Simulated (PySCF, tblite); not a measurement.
# C2H5BCl2GeO: geometry, infrared bands and NMR shifts

What infrared bands and NMR shifts should C2H5BCl2GeO (`C[C](=O)[GeH2][B](Cl)Cl`) show?

Computed with tblite 0.8.0 and PySCF 2.14.0, with density-fitted response routines of our own, on a single molecule in the gas phase. Atoms are numbered from 0 throughout.

**1. Starting geometry**

12 atoms, charge 0, multiplicity 1; geometry from: force field or distance geometry start.

Bonds of the start (Å): C0–C1 1.49, C1–O2 1.22, C1–Ge3 1.90, Ge3–B4 2.01, B4–Cl5 1.84, B4–Cl6 1.84, C0–H7 1.13, C0–H8 1.10, C0–H9 1.13, Ge3–H10 1.53, Ge3–H11 1.56.

**2. Relaxing the molecule with GFN2-xTB**

Job settings and geometry (Å):

```
{"job": {"kind": "relax", "xc": "GFN2-xTB", "basis": "xTB"}, "charge": 0, "multiplicity": 1}
C     -1.569900    -0.750200    -0.346500
C     -1.044200     0.641100    -0.253800
O     -1.815900     1.564100    -0.470800
Ge     0.749300     1.078900     0.200100
B      1.937900    -0.528000     0.437800
Cl     1.854000    -1.686500     1.869600
Cl     3.090200    -0.927800    -0.944200
H     -2.071000    -1.041200     0.620700
H     -0.834800    -1.511000    -0.650800
H     -2.396300    -0.724200    -1.115700
H      1.327100     1.980900    -0.898000
H      0.774800     1.903300     1.525500
```

On the command line:

```bash
$ OMP_NUM_THREADS=1 python probes_run.py task.json out
```

The driver reads the jobs from task.json and runs them one after another.

Output:

```text
step      E/eV     max force
  0    -630.24937    2.613
  1    -630.55643    2.101
  2    -630.74240    1.483
  3    -630.79036    0.508
  4    -630.80943    0.435
  5    -630.82241    0.313
  6    -630.83081    0.260
  7    -630.84225    0.374
  8    -630.84959    0.316
  9    -630.85404    0.194
 10    -630.85704    0.136
 11    -630.85945    0.170
 12    -630.86116    0.142
 13    -630.86240    0.088
 14    -630.86337    0.097
 15    -630.86418    0.085
 16    -630.86483    0.084
 17    -630.86546    0.084
 18    -630.86625    0.091
 19    -630.86721    0.099
 20    -630.86800    0.081
 21    -630.86845    0.057
 22    -630.86879    0.056
 23    -630.86928    0.083
 24    -630.87014    0.127
 25    -630.87141    0.163
 26    -630.87285    0.141
 27    -630.87410    0.087
 28    -630.87511    0.077
 29    -630.87632    0.094
 30    -630.87806    0.140
 31    -630.88007    0.142
 32    -630.88200    0.141
 33    -630.88393    0.138
 34    -630.88587    0.141
 35    -630.88743    0.194
 36    -630.88988    0.153
 37    -630.89231    0.119
 38    -630.89439    0.138
 39    -630.89564    0.143
 40    -630.89729    0.119
 41    -630.89880    0.118
 42    -630.90018    0.120
 43    -630.90128    0.142
 44    -630.90259    0.188
 45    -630.90375    0.122
 46    -630.90491    0.084
 47    -630.90531    0.078
 48    -630.90608    0.074
 49    -630.90651    0.067
 50    -630.90706    0.077
 51    -630.90750    0.054
 52    -630.90776    0.035
 53    -630.90788    0.042
 54    -630.90802    0.043
 55    -630.90826    0.059
 56    -630.90859    0.063
 57    -630.90895    0.058
 58    -630.90923    0.057
 59    -630.90945    0.040
 60    -630.90970    0.036
 61    -630.90996    0.038
 62    -630.91019    0.044
 63    -630.91034    0.040
 64    -630.91045    0.029
 65    -630.91055    0.029
 66    -630.91063    0.027
 67    -630.91068    0.026
 68    -630.91072    0.019
 69    -630.91075    0.017
 70    -630.91081    0.032
 71    -630.91090    0.049
 72    -630.91105    0.060
 73    -630.91123    0.054
 74    -630.91138    0.040
 75    -630.91150    0.035
 76    -630.91164    0.045
 77    -630.91189    0.063
 78    -630.91236    0.075
 79    -630.91326    0.162
 80    -630.91485    0.214
 81    -630.91728    0.265
 82    -630.92025    0.123
 83    -630.91549    0.861
 84    -630.92196    0.059
 85    -630.92271    0.063
 86    -630.92366    0.456
 87    -630.92552    0.101
 88    -630.92683    0.079
 89    -630.92965    0.401
 90    -630.93126    0.154
 91    -630.93224    0.166
 92    -630.93398    0.107
 93    -630.93524    0.077
 94    -630.93728    0.271
 95    -630.94116    0.108
 96    -630.94433    0.159
 97    -630.94138    0.762
 98    -630.94125    0.407
 99    -630.94261    0.288
100    -630.94959    0.063
101    -630.95040    0.113
102    -630.95119    0.195
103    -630.95214    0.104
104    -630.95254    0.130
105    -630.95288    0.044
106    -630.95310    0.036
107    -630.95331    0.040
108    -630.95348    0.041
109    -630.95369    0.039
110    -630.95408    0.061
111    -630.95456    0.063
112    -630.95512    0.088
113    -630.95565    0.054
114    -630.95597    0.115
115    -630.95550    0.128
116    -630.95654    0.062
117    -630.95677    0.043
118    -630.95730    0.046
119    -630.95751    0.061
120    -630.95773    0.056
121    -630.95793    0.042
122    -630.95807    0.036
123    -630.95823    0.023
124    -630.95833    0.026
125    -630.95841    0.023
126    -630.95848    0.020
127    -630.95856    0.019
128    -630.95863    0.018
129    -630.95869    0.018
130    -630.95877    0.029
131    -630.95888    0.029
132    -630.95901    0.048
133    -630.95917    0.034
134    -630.95946    0.035
135    -630.95980    0.035
136    -630.96027    0.030
137    -630.96064    0.052
138    -630.96031    0.131
139    -630.96122    0.041
140    -630.96138    0.021
141    -630.96156    0.037
142    -630.96172    0.040
143    -630.96187    0.065
144    -630.96199    0.049
145    -630.96226    0.051
146    -630.96244    0.048
147    -630.96266    0.047
148    -630.96288    0.044
149    -630.96302    0.026
150    -630.96317    0.034
151    -630.96334    0.032
152    -630.96350    0.025
153    -630.96355    0.024
154    -630.96358    0.030
155    -630.96359    0.018
156    -630.96360    0.019
157    -630.96362    0.014
158    -630.96367    0.019
159    -630.96375    0.030
160    -630.96389    0.037
161    -630.96408    0.033
162    -630.96428    0.035
163    -630.96446    0.024
164    -630.96461    0.024
165    -630.96473    0.022
166    -630.96481    0.021
167    -630.96486    0.038
168    -630.96492    0.019
169    -630.96495    0.011
170    -630.96498    0.020
171    -630.96499    0.013
172    -630.96501    0.009
```

Step by step: (not every step is listed)

| step | energy from step 0 (eV) | largest force (eV/Å) |
| --- | --- | --- |
| 0 | 0.0000 | 2.6132 |
| 1 | -0.3071 | 2.1013 |
| 2 | -0.4930 | 1.4830 |
| 3 | -0.5410 | 0.5078 |
| 4 | -0.5601 | 0.4352 |
| 5 | -0.5730 | 0.3128 |
| 6 | -0.5814 | 0.2596 |
| 7 | -0.5929 | 0.3739 |
| 8 | -0.6002 | 0.3160 |
| 23 | -0.6199 | 0.0832 |
| 38 | -0.6450 | 0.1383 |
| 53 | -0.6585 | 0.0417 |
| 68 | -0.6613 | 0.0191 |
| 83 | -0.6661 | 0.8610 |
| 98 | -0.6919 | 0.4074 |
| 113 | -0.7063 | 0.0536 |
| 128 | -0.7093 | 0.0179 |
| 143 | -0.7125 | 0.0655 |
| 158 | -0.7143 | 0.0187 |
| 167 | -0.7155 | 0.0381 |
| 168 | -0.7156 | 0.0186 |
| 169 | -0.7156 | 0.0106 |
| 170 | -0.7156 | 0.0204 |
| 171 | -0.7156 | 0.0128 |
| 172 | -0.7156 | 0.0095 |

Close pairs (by a distance rule), those that changed most:

| bond | before (Å) | after (Å) | change (Å) |
| --- | --- | --- | --- |
| B4–Cl6 | 1.843 | 1.703 | -0.140 |
| B4–Cl5 | 1.844 | 1.713 | -0.130 |
| C1–Ge3 | 1.901 | 2.023 | +0.122 |
| Ge3–H11 | 1.561 | 1.503 | -0.058 |
| C0–H9 | 1.129 | 1.088 | -0.041 |
| Ge3–H10 | 1.534 | 1.496 | -0.038 |
| C0–H7 | 1.128 | 1.089 | -0.038 |
| C1–O2 | 1.223 | 1.201 | -0.022 |

The end geometry stands in the next job.

**3. Infrared spectrum with GFN2-xTB**

Job settings and geometry (Å):

```
{"job": {"kind": "ir", "xc": "GFN2-xTB", "basis": "xTB"}, "charge": 0, "multiplicity": 1}
C     -1.839749    -0.487036     0.004089
C     -0.882225     0.416213    -0.705121
O     -1.024406     0.801557    -1.833310
Ge     0.775845     0.916951     0.341075
B      2.170212    -0.522721     0.072221
Cl     1.894022    -2.079684     0.731812
Cl     3.545604    -0.269896    -0.900504
H     -2.257730     0.054899     0.851308
H     -1.289267    -1.342060     0.396853
H     -2.638743    -0.819025    -0.655272
H      1.200586     2.279935    -0.104644
H      0.347048     1.050180     1.775465
```

Output:

```text
mode    cm-1     km/mol
  1      19.7      1.53
  2      26.0      4.91
  3      47.4      0.84
  4     113.3      1.57
  5     131.2      0.67
  6     192.8      7.01
  7     208.3      1.96
  8     296.5      3.20
  9     317.6      6.40
 10     355.8      2.20
 11     408.4     32.39
 12     447.7      4.33
 13     556.6     36.31
 14     620.5     97.01
 15     631.1     19.72
 16     754.6     50.48
 17     779.4    102.80
 18     834.7    159.88
 19     956.6      7.52
 20     968.9      6.53
 21    1097.0    137.80
 22    1351.9     40.88
 23    1431.1      9.43
 24    1435.8     14.03
 25    1753.2    375.83
 26    1975.8    263.80
 27    2058.8    407.33
 28    2995.7      8.96
 29    3011.0      3.04
 30    3035.6     16.35
```

Which atoms move in the most intense modes:

| cm⁻¹ | km/mol | atoms |
| --- | --- | --- |
| 620 | 97.0 | H10 84 % |
| 755 | 50.5 | B4 81 %, Cl5 12 % |
| 779 | 102.8 | B4 82 %, Cl6 13 % |
| 835 | 159.9 | H10 48 %, H11 47 % |
| 1097 | 137.8 | C1 42 %, H9 30 %, C0 21 % |
| 1753 | 375.8 | C1 59 %, O2 39 % |
| 1976 | 263.8 | H11 83 %, H10 16 % |
| 2059 | 407.3 | H10 83 %, H11 16 % |

**4. NMR shieldings: PBE0/pcSseg-1**

Same as in step 3 but for these lines:

```diff
@@ -1,2 +1,2 @@
-{"job": {"kind": "ir", "xc": "GFN2-xTB", "basis": "xTB"}, "charge": 0, "multiplicity": 1}
+{"job": {"kind": "nmr", "xc": "PBE0", "basis": "pcSseg-1"}, "charge": 0, "multiplicity": 1}
 C     -1.839749    -0.487036     0.004089
```

With the program's defaults for keys left out, this is: GIAO PBE0/pcSseg-1 NMR shielding, non-relativistic, gas phase.

Output:

```text
coarse grid: 53128 points
cycle   1  E = -3175.5456398972  dE =  2.898e-01  |g| = 1.127e+00  |ddm| = 3.340e+00
cycle   2  E = -3174.4807207530  dE =  1.065e+00  |g| = 2.378e+00  |ddm| = 2.378e+00
cycle   3  E = -3175.6509420062  dE = -1.170e+00  |g| = 5.356e-01  |ddm| = 2.206e+00
cycle   4  E = -3175.7056601454  dE = -5.472e-02  |g| = 1.002e-01  |ddm| = 4.962e-01
cycle   5  E = -3175.7066456168  dE = -9.855e-04  |g| = 3.743e-02  |ddm| = 1.188e-01
cycle   6  E = -3175.7069642530  dE = -3.186e-04  |g| = 1.790e-02  |ddm| = 5.367e-02
cycle   7  E = -3175.7070330925  dE = -6.884e-05  |g| = 4.663e-03  |ddm| = 1.532e-02
cycle   8  E = -3175.7070383806  dE = -5.288e-06  |g| = 1.330e-03  |ddm| = 5.661e-03
final grid: 108224 points
cycle   9  E = -3175.7070356738  dE =  5.618e-07  |g| = 2.322e-03  |ddm| = 3.862e-03
cycle  10  E = -3175.7070327720  dE =  2.902e-06  |g| = 4.592e-03  |ddm| = 4.831e-03
cycle  11  E = -3175.7070366915  dE = -3.920e-06  |g| = 4.010e-04  |ddm| = 3.171e-03
cycle  12  E = -3175.7070367283  dE = -3.674e-08  |g| = 3.780e-05  |ddm| = 3.495e-04
cycle  13  E = -3175.7070367287  dE = -3.897e-10  |g| = 1.440e-05  |ddm| = 5.341e-05
converged SCF energy = -3175.7070367287

GIAO shielding tensors (ppm)
atom      isotropic    diamagn.    paramagn.     s11        s22        s33       span
  0 C      143.275     251.966    -108.691    112.006    127.783    190.036     78.030
  1 C      -45.201     251.862    -297.063   -113.938   -105.184     83.519    197.458
  2 O     -484.640     400.414    -885.054  -1262.439   -475.813    284.332   1546.771
  3 Ge    1593.540    2756.431   -1162.892   1529.383   1590.807   1660.429    131.045
  4 B       27.428     192.641    -165.213    -37.742     25.036     94.989    132.731
  5 Cl     574.469    1147.966    -573.497    200.060    626.826    896.521    696.462
  6 Cl     550.233    1146.918    -596.685    169.432    596.260    885.007    715.576
  7 H       29.044      29.328      -0.283     26.171     28.854     32.108      5.938
  8 H       28.717      30.613      -1.896     25.157     29.458     31.537      6.381
  9 H       29.414      28.543       0.871     26.413     26.864     34.965      8.552
 10 H       28.027      29.673      -1.646     21.693     23.123     39.264     17.572
 11 H       27.273      29.626      -2.353     21.555     23.037     37.226     15.671
```

Wall time 71 s (1 thread of Arm Neoverse N1, shared host); peak memory 0.86 GiB.

The references, computed at this level on geometries of the same kind, shield at (ppm): 1H TMS 31.72, 13C TMS 186.9, 17O H2O 336.1, 11B BF3·OEt2 100.1, 73Ge GeMe4 1331, 35Cl HCl 950. Their shielding less the atom's gives the shift. The references are single molecules in the gas phase, so shifts against H2O, NH3, PH3, H3PO4 or CFCl3 are not on the usual liquid scales and can be off by tens of ppm. Atoms listed in one row are averaged.

| atoms | environment | σ (ppm) | δ (ppm) |
| --- | --- | --- | --- |
| C1 | carbonyl carbon | -45.2 | 232.1 |
| C0 | methyl carbon α to a carbonyl | 143.3 | 43.6 |
| H10, H11 | hydrogen on a germanium bonded to C, B | 27.65 | 4.07 |
| H7, H8, H9 | hydrogen on a methyl carbon α to a carbonyl | 29.06 | 2.66 |
| O2 | carbonyl oxygen | -484.6 | 820.7 |
| Ge3 | germanium bonded to C, B, 2 H | 1594 | -263 |
| B4 | boron bonded to 2 Cl, Ge | 27.4 | 72.6 |
| Cl5, Cl6 | chlorine bonded to B | 562 | 387 |

The run also stored atomic charges by several schemes (e):

| atoms | Mulliken | IAO | Hirshfeld | ESP fit |
| --- | --- | --- | --- | --- |
| C0 | -0.24 | -0.47 | -0.12 | -0.46 |
| C1 | -0.04 | 0.21 | 0.10 | 0.55 |
| O2 | -0.33 | -0.37 | -0.22 | -0.46 |
| Ge3 | 0.19 | 0.38 | 0.21 | 0.10 |
| B4 | 0.21 | -0.11 | 0.08 | 0.16 |
| Cl5, Cl6 | -0.14 | 0.00 | -0.04 | -0.08 |

Mayer bond orders: C0–C1 0.97, C1–O2 1.96, C1–Ge3 0.80, Ge3–B4 0.91, B4–Cl5 1.16, B4–Cl6 1.20.

The fields below are evaluated on a grid from the run's orbitals.

Frontier orbitals at PBE0/pcSseg-1, with the share of their density that lies nearest to each atom:

| orbital | energy (eV) | lies on |
| --- | --- | --- |
| HOMO | -6.91 | O2 47 %; C1 14 %; Ge3 13 % |
| LUMO | -2.31 | B4 52 %; Cl5, Cl6 about 12 % each; C1 7 % |

ELF in a plane through or near 5 of the atoms.

Ten even steps from ' ' (0.00) to '@' (1.00):
```
                                                        
                                                        
              ::----::::..                              
            --++######++==::                            
          ..++%%@@++++%%%%++                            
            ==%%##++++##%%**    %%%%--                  
              ++##----%%##::  @@@@@@%%..                
      ....    --##%%##++::    @@@@@@##::....            
      --======--  ..====..    ==%%**--++==::            
    ..--++++++==..--%%##==--....==::::##==..            
      ::++++--::++%%**::--..##++++**####--              
      ..----..  ::++..****--####==------..              
                ..====::--..++++--..                    
                --%%@@%%**==::::..                      
                %%@@@@@@@@**                            
                ##@@@@@@@@##                            
                ..**@@@@##::                            
                    ....                                
                                                        
                                                        
```
The map spans 12.2 Å across and 9.7 Å up, centred on the molecule. Atoms in the plane (x, y in Å): C0 (1.9, 0.4), Ge3 (-0.8, -0.8), Cl5 (-1.8, 2.3), H8 (1.3, 1.3), H10 (-1.3, -2.2).

On the surface of density 0.002 e/bohr³ the electrostatic potential runs from -1.43 V near O2 to 1.28 V near B4.

**5. What came out**

| quantity | value |
| --- | --- |
| strongest single infrared mode (GFN2-xTB) | 2059 cm⁻¹, 407 km/mol |
| zero-point energy (GFN2-xTB) | 41.2 kcal/mol |
| 13C shifts against TMS (PBE0/pcSseg-1) | 232.1, 43.6 ppm |
| 1H shifts against TMS (PBE0/pcSseg-1, means over atoms taken as alike) | 4.07, 2.66 ppm |
| 17O shifts against H2O (PBE0/pcSseg-1) | 820.7 ppm |
| 73Ge shifts against GeMe4 (PBE0/pcSseg-1) | -263 ppm |
| 11B shifts against BF3·OEt2 (PBE0/pcSseg-1) | 72.6 ppm |
| 35Cl shifts against HCl (PBE0/pcSseg-1, means over atoms taken as alike) | 387 ppm |
| surface potential, least and greatest | -1.43 V and 1.28 V |

What this shows: The optimisation took 172 steps and gained 0.716 eV; among the close pairs (by a distance rule), B4–Cl6 changed most, from 1.843 to 1.703 Å. No mode is imaginary among the 30: a minimum at this level. The strongest single mode, at 2059 cm⁻¹, moves mainly H10. GFN2-xTB is a fitted tight-binding method: band positions and strengths are rough. Its intensities can rank the bands wrongly. At PBE0/pcSseg-1: The widest tensor belongs to O2: span 1547 ppm, with a paramagnetic part of -885 ppm. By nearest atom (PBE0/pcSseg-1), the HOMO sits on O2 47 %; C1 14 % and the LUMO on B4 52 %; Cl5, Cl6 about 12 % each. Spin-orbit coupling is left out, which matters for shieldings and couplings at and beside the heavy atoms.
